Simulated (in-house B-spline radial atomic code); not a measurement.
# Es¹²⁺: ionisation energy by several methods

The task here is to estimate one member of a computed series from the others.

Program: in-house B-spline radial atomic code version 1. Level of theory: scalar-relativistic (X2C), several functionals, spin-polarised; spherical all-electron atom at the radial basis limit. These are calculated values, not measurements, unless marked.

### The atom as given

| Property | Result |
| --- | --- |
| element | einsteinium (Z = 99) |
| charge | +12 |
| electrons | 87 |
| configuration | [Xe] 4f14 5d10 5f5 6s2 6p2 |
| nucleus | Fermi, rms radius 5.850 fm |

The outer shells:

[Xe] 4f14 5d10 5f5 6s2 6p2
```
[Xe] core
4f [↑↓][↑↓][↑↓][↑↓][↑↓][↑↓][↑↓]
5d [↑↓][↑↓][↑↓][↑↓][↑↓]
5f [↑ ][↑ ][↑ ][↑ ][↑ ][  ][  ]
6s [↑↓]
6p [↑ ][↑ ][  ]
```

Where spins are not typed, each open shell is filled with up spins first.

Set-up of the first run:

Settings, as recorded:

```ini
Z = 99
electrons = 87.0
configuration = [Xe] 4f14 5d10 5f5 6s2 6p2
hamiltonian = x2c
method = rpbe,pbe
spin_polarised = True
nucleus = fermi
rms_radius = 5.850476623640732
mass_number = 252
atomic_mass = 252.082979173
speed_of_light = 137.035999084
```

Among the steps run: RPBE, a GGA; M06-L, a meta-GGA; revTPSS, a meta-GGA; exchange-only LDA.

One of the session's tables, all rows but one given; the rest of the session is left out.

```
           method  ΔSCF (eV)
exchange-only LDA     213.16
             RPBE     214.89
            M06-L     215.29
          revTPSS          ?
```

Q: Estimate the row for revTPSS from the others.

**Answer.** ΔSCF (eV): 214.87. In the column «ΔSCF (eV)» it lies between exchange-only LDA (213.16) and RPBE (214.89).

Members of this set that are not shown: 3 used exact exchange with fractional occupations of an open shell, which is unsound here.

Run times: 4 timed runs behind this needed 0.44 to 5.1 s of wall time each, on one thread (processor not recorded).
